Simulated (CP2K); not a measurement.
**C2H8B2ClN (SMILES CB(C)B(N)Cl): GFN2-xTB**

Aim: the vertical electron affinity of C2H8B2ClN at GFN2-xTB, from 2 runs. 

Program for the calculation: CP2K 2026.2.

3 further runs of the same task are left out: 1 that didn't finish, 2 set aside as unsound or not needed.

## Step 1: Starting point

C2H8B2ClN: 14 atoms, total charge 0, spin state singlet. SMILES: `CB(C)B(N)Cl`. The shape comes from a force field and isn't a relaxed structure.

Bond lengths: C1–B2 1.590 Å, B2–C3 1.572 Å, B2–B4 1.654 Å, B4–N5 1.506 Å, B4–Cl6 1.907 Å, C1–H7 1.062 Å, C1–H8 1.106 Å, C1–H9 1.178 Å, C3–H10 1.130 Å, C3–H11 1.077 Å, C3–H12 1.143 Å, N5–H13 1.017 Å, N5–H14 1.028 Å. Some angles: C1–B2–C3 118.5°, C1–B2–B4 124.0°, C3–B2–B4 117.5°, B2–B4–N5 124.0°, B2–B4–Cl6 118.1°, N5–B4–Cl6 117.6°, B2–C1–H7 113.8°, B2–C1–H8 106.9°, B2–C1–H9 109.2°, B2–C3–H10 109.7°.

## Step 2: Energy and gradient at GFN2-xTB

qs.inp

```
&GLOBAL
 PROJECT qs
 RUN_TYPE ENERGY_FORCE
 PRINT_LEVEL MEDIUM
&END GLOBAL
&FORCE_EVAL
 METHOD QS
 &DFT
  CHARGE 0
  MULTIPLICITY 1
  &QS
   METHOD XTB
   EPS_DEFAULT 1.0E-10
   &XTB
    GFN_TYPE TBLITE
    &TBLITE
     METHOD GFN2
    &END TBLITE
    CHECK_ATOMIC_CHARGES F
   &END XTB
  &END QS
  &POISSON
   PERIODIC NONE
   POISSON_SOLVER ANALYTIC
  &END POISSON
  &SCF
   SCF_GUESS ATOMIC
   EPS_SCF 1.0E-06
   MAX_SCF 150
   ADDED_MOS 2
   &DIAGONALIZATION
    ALGORITHM STANDARD
   &END DIAGONALIZATION
   &MIXING
    METHOD DIRECT_P_MIXING
    ALPHA 0.4
   &END MIXING
   &SMEAR ON
    METHOD FERMI_DIRAC
    ELECTRONIC_TEMPERATURE [K] 300
   &END SMEAR
  &END SCF
  &PRINT
   &MOMENTS
    PERIODIC F
    REFERENCE COM
    MAX_MOMENT 1
   &END MOMENTS
   &MO ON
    ENERGIES T
    OCCUPATION_NUMBERS T
    NDIGITS 6
    &EACH
     QS_SCF 0
    &END EACH
    ADD_LAST NUMERIC
   &END MO
   &HIRSHFELD OFF
   &END HIRSHFELD
  &END PRINT
 &END DFT
 &SUBSYS
  &CELL
   ABC [angstrom] 16.2 15.7 17
   PERIODIC NONE
  &END CELL
  &COORD
   C      7.495650     7.303650    10.401800
   B      8.092750     7.549850     8.948500
   C      9.325150     6.689850     8.487700
   B      7.523950     8.692250     7.897000
   N      8.053550     8.889050     6.500600
   Cl     5.989550     9.701650     8.410700
   H      8.018950     6.568950    10.961800
   H      6.425850     7.056550    10.271500
   H      7.497150     8.319250    10.997700
   H     10.210450     7.364950     8.296500
   H      9.092250     6.101250     7.616700
   H      9.679650     5.998350     9.325900
   H      7.977750     8.005950     6.002300
   H      9.029750     9.165950     6.665800
  &END COORD
 &END SUBSYS
 &PRINT
  &FORCES ON
  &END FORCES
 &END PRINT
&END FORCE_EVAL
```

The run is started by

```bash
$ OMP_NUM_THREADS=1 cp2k.psmp -i qs.inp > qs.out 2>&1
```

The program printed:

```text
CP2K| version string:                                       CP2K version 2026.2
[...]
 GLOBAL| Method name                                                        CP2K
[...]
 GLOBAL| Run type                                                   ENERGY_FORCE
[...]
                             - Atoms:                                         14
[...]
                             - Spherical basis functions:                     37
[...]
 Number of electrons:                                                         34
[...]
  *** SCF run converged in    21 steps ***
[...]
  Fermi energy:                                                -0.33289784505517
[...]
 TB_DIPOLE| Moment [Debye]          2.39611184      -2.02992944      -0.15855020
 TB_DIPOLE| Derivative [a.u.]       0.00000000       0.00000000       0.00000000
[...]
 ENERGY| Total FORCE_EVAL ( QS ) energy [hartree]            -18.269162960219173
 FORCES| Atomic forces [hartree/bohr]
 FORCES|   Atom     x               y               z               |f|
 FORCES|      1 -1.13111891E-02  4.59364902E-02 -5.29807442E-03   4.76043456E-02
 FORCES|      2  1.97956389E-03 -8.42128747E-04  1.54295690E-02   1.55788142E-02
 FORCES|      3  2.60660220E-02 -2.56392045E-03  3.34673277E-02   4.24979201E-02
 FORCES|      4 -2.97656847E-02  2.14525766E-02 -1.51588987E-02   3.96988821E-02
 FORCES|      5 -8.19126864E-03  3.39761007E-03  3.44440287E-02   3.55672848E-02
 FORCES|      6  2.98549385E-02 -1.62881060E-02 -1.45185241E-02   3.69784707E-02
 FORCES|      7  1.93752276E-03 -9.79199186E-03  1.06941407E-02   1.46287984E-02
 FORCES|      8  1.02681248E-02  3.59202146E-04  7.22120187E-03   1.25582311E-02
 FORCES|      9 -9.85302062E-04 -3.63655340E-02 -1.90911934E-02   4.10840182E-02
 FORCES|     10 -1.76231063E-02 -1.48213344E-02 -3.41755594E-03   2.32792938E-02
 FORCES|     11  5.28645905E-03 -1.89210375E-03 -5.26169764E-03   7.69494431E-03
 FORCES|     12 -7.78674659E-03  1.20052509E-02 -2.41270890E-02   2.80513083E-02
 FORCES|     13  8.03249518E-03  7.24986681E-03 -1.30659112E-03   1.08990242E-02
[...]
```

Wall time 1.6 s (1 thread of Intel Xeon Platinum 8259CL at 2.50GHz (Skylake/Cascade Lake), shared host); peak memory 0.19 GiB.

## Step 3: The doublet anion, same level

mol.inp

```
&GLOBAL
   PROJECT_NAME mol
   RUN_TYPE ENERGY_FORCE
   PRINT_LEVEL MEDIUM
&END GLOBAL

&FORCE_EVAL
   METHOD QS
   &DFT
      CHARGE -1
      MULTIPLICITY 2
      SPIN_POLARIZED T
      &QS
         METHOD XTB
         EPS_DEFAULT 1.0E-10
         &XTB
            GFN_TYPE TBLITE
            &TBLITE
               METHOD GFN2
            &END TBLITE
            CHECK_ATOMIC_CHARGES F
         &END XTB
      &END QS
      &POISSON
         PERIODIC NONE
         POISSON_SOLVER ANALYTIC
      &END POISSON
      &SCF
         SCF_GUESS ATOMIC
         EPS_SCF 1.0E-06
         MAX_SCF 150
         ADDED_MOS 2
         &DIAGONALIZATION
            ALGORITHM STANDARD
         &END DIAGONALIZATION
         &MIXING
            METHOD DIRECT_P_MIXING
            ALPHA 0.4
         &END MIXING
         &SMEAR ON
            METHOD FERMI_DIRAC
            ELECTRONIC_TEMPERATURE [K] 300
         &END SMEAR
      &END SCF
      &PRINT
         &MOMENTS
            PERIODIC F
            REFERENCE COM
            MAX_MOMENT 1
         &END MOMENTS
         &MO ON
            ENERGIES T
            OCCUPATION_NUMBERS T
            NDIGITS 6
            &EACH
               QS_SCF 0
            &END EACH
            ADD_LAST NUMERIC
         &END MO
         &HIRSHFELD OFF
         &END HIRSHFELD
      &END PRINT
   &END DFT
   &SUBSYS
      &CELL
         ABC [angstrom] 16.2 15.7 17
         PERIODIC NONE
      &END CELL
      &COORD
         C      7.495650     7.303650    10.401800
         B      8.092750     7.549850     8.948500
         C      9.325150     6.689850     8.487700
         B      7.523950     8.692250     7.897000
         N      8.053550     8.889050     6.500600
         Cl     5.989550     9.701650     8.410700
         H      8.018950     6.568950    10.961800
         H      6.425850     7.056550    10.271500
         H      7.497150     8.319250    10.997700
         H     10.210450     7.364950     8.296500
         H      9.092250     6.101250     7.616700
         H      9.679650     5.998350     9.325900
         H      7.977750     8.005950     6.002300
         H      9.029750     9.165950     6.665800
      &END COORD
   &END SUBSYS
   &PRINT
      &FORCES ON
      &END FORCES
   &END PRINT
&END FORCE_EVAL
```

The run is started by

```bash
$ OMP_NUM_THREADS=1 cp2k.psmp -i mol.inp -o mol.out
```

The program printed:

```text
CP2K| version string:                                       CP2K version 2026.2
[...]
 GLOBAL| Method name                                                        CP2K
[...]
 GLOBAL| Run type                                                   ENERGY_FORCE
[...]
                             - Atoms:                                         14
[...]
                             - Spherical basis functions:                     37
[...]
 Number of electrons:                                                         18
[...]
  *** SCF run converged in    19 steps ***
[...]
  Fermi energy:                                                -0.06887296641828
[...]
 TB_DIPOLE| Moment [Debye]          0.91317888      -0.60979557      -0.66734103
 TB_DIPOLE| Derivative [a.u.]       0.00000000       0.00000000       0.00000000
[...]
 ENERGY| Total FORCE_EVAL ( QS ) energy [hartree]            -18.461756160251060
 FORCES| Atomic forces [hartree/bohr]
 FORCES|   Atom     x               y               z               |f|
 FORCES|      1 -1.81499037E-02  4.51334491E-02  4.29554887E-03   4.88354274E-02
 FORCES|      2 -2.04858899E-02  3.77403211E-02 -2.23456577E-02   4.84079739E-02
 FORCES|      3  3.32727573E-02 -5.71411475E-03  2.87013110E-02   4.43113162E-02
 FORCES|      4 -1.20563166E-03 -2.61657390E-02  2.92952547E-02   3.92977275E-02
 FORCES|      5 -4.40896991E-04  1.26107902E-02  7.27796161E-03   1.45669196E-02
 FORCES|      6  5.55943121E-03  5.95157192E-04 -8.35743283E-03   1.00552559E-02
 FORCES|      7  2.87699632E-03 -1.18275670E-02  1.34594179E-02   1.81472968E-02
 FORCES|      8  8.50264224E-03 -2.16125087E-03  9.93888688E-03   1.32569756E-02
 FORCES|      9 -2.43430544E-04 -3.50321034E-02 -1.42686282E-02   3.78272558E-02
 FORCES|     10 -1.26803112E-02 -1.51572006E-02 -4.41528188E-03   2.02490922E-02
 FORCES|     11  6.68925414E-03 -4.91596431E-03 -7.09521518E-03   1.09203894E-02
 FORCES|     12 -5.63338775E-03  8.90551990E-03 -2.14451857E-02   2.38943368E-02
 FORCES|     13  9.73008441E-03  5.66758545E-03 -6.99153478E-04   1.12820602E-02
[...]
```

Wall time 1.7 s (1 thread of Intel Xeon Platinum 8259CL at 2.50GHz (Skylake/Cascade Lake), shared host); peak memory 0.19 GiB.

## Step 4: Outcome

At GFN2-xTB:

| quantity | value |
| --- | --- |
| singlet C2H8B2ClN: total energy | -18.26916 Eh |
| singlet C2H8B2ClN: dipole moment (from atomic charges alone) | 3.14 D |
| singlet C2H8B2ClN: HOMO energy | -9.86 eV |
| singlet C2H8B2ClN: LUMO energy | -8.26 eV |
| singlet C2H8B2ClN: HOMO–LUMO gap | 1.59 eV |
| singlet C2H8B2ClN: largest force on an atom | 2.448 eV/Å |
| doublet anion: total energy | -18.46176 Eh |
| doublet anion: HOMO energy (highest over α and β) | -2.13 eV |
| doublet anion: LUMO energy (lowest over α and β) | -1.62 eV |
| doublet anion: largest force on an atom | 2.511 eV/Å |
| vertical electron affinity (to the doublet anion) | 5.241 eV |

What this shows: At fixed nuclei the extra electron is bound by 5.24 eV (506 kJ/mol). The largest force (singlet C2H8B2ClN) is 2.45 eV/Å: the shape isn't a stationary point for this species at this level. A minimal valence basis can't be trusted even for the sign of an electron affinity. No empirical shift is applied, and without it xTB methods put this difference several eV too high. The dipole (singlet C2H8B2ClN) comes from point charges on the atoms alone, without atomic dipoles, so it is partial.
